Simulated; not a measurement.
# CH9BSSi2: the cost of one run

Method: RKS PBE0-D4/STO-3G.

### Step 1. The structure to begin with

Bond lengths: B1–Si2 1.943 Å, Si2–S3 2.158 Å, Si2–Si4 2.268 Å, Si4–C5 1.795 Å, B1–H6 1.160 Å, B1–H7 1.198 Å, Si2–H8 1.424 Å, S3–H9 1.454 Å, Si4–H10 1.478 Å, Si4–H11 1.504 Å, C5–H12 1.106 Å, C5–H13 1.117 Å, C5–H14 1.088 Å. Angles (14 of 22 angles, heavy atoms first): B1–Si2–S3 110.8°, B1–Si2–Si4 106.1°, S3–Si2–Si4 109.2°, Si2–Si4–C5 111.1°, B1–Si2–H8 110.5°, S3–Si2–H8 108.7°, Si4–Si2–H8 111.6°, Si2–B1–H6 121.9°, Si2–B1–H7 119.1°, Si2–S3–H9 89.9°, Si2–Si4–H10 106.7°, Si2–Si4–H11 106.4°, C5–Si4–H10 111.9°, C5–Si4–H11 113.2°.

Structure file:

```xyz
14

B    -0.7247    1.4389    1.5153
Si   -1.3756    0.4071    0.0035
S    -1.2707    1.5644   -1.8147
Si    0.0010   -1.3866   -0.1716
C     1.6989   -0.8730   -0.4461
H     0.3282    1.9252    1.5172
H    -1.4799    1.7071    2.4059
H    -2.7267    0.0111    0.2143
H     0.1427    1.8076   -1.5767
H    -0.5122   -2.2094   -1.2868
H    -0.1801   -2.1856    1.0899
H     2.3652   -1.7550   -0.4747
H     1.9725   -0.2062    0.4070
H     1.7485   -0.2748   -1.3537
```

### Step 2. Preparing the start

File input.yaml:

```yaml
crystal:
  periodic: [false, false, false]
  atoms:
    - { symbol: B, position_ang: [-0.7247, 1.4389, 1.5153] }
    - { symbol: Si, position_ang: [-1.3756, 0.4071, 0.0035] }
    - { symbol: S, position_ang: [-1.2707, 1.5644, -1.8147] }
    - { symbol: Si, position_ang: [0.001, -1.3866, -0.1716] }
    - { symbol: C, position_ang: [1.6989, -0.873, -0.4461] }
    - { symbol: H, position_ang: [0.3282, 1.9252, 1.5172] }
    - { symbol: H, position_ang: [-1.4799, 1.7071, 2.4059] }
    - { symbol: H, position_ang: [-2.7267, 0.0111, 0.2143] }
    - { symbol: H, position_ang: [0.1427, 1.8076, -1.5767] }
    - { symbol: H, position_ang: [-0.5122, -2.2094, -1.2868] }
    - { symbol: H, position_ang: [-0.1801, -2.1856, 1.0899] }
    - { symbol: H, position_ang: [2.3652, -1.755, -0.4747] }
    - { symbol: H, position_ang: [1.9725, -0.2062, 0.407] }
    - { symbol: H, position_ang: [1.7485, -0.2748, -1.3537] }
basis:
  gaussian: { orbitals: STO-3G }
hamiltonian:
  xc: pbe0
  dispersion: d4
relax:
  f_tol: 0.02
  max_steps: 40
scf:
  lower_state_search: "off"
```

On the command line:

```console
$ dft run input.yaml --threads 1 --pin off --max-ram 2048MiB --backend cpu --events-out ev --progress --plain --runs-dir out
```

What time and memory should one allow on 1 thread of Arm Neoverse V2, shared host?

About 48 s, with a peak of 0.14 GiB.
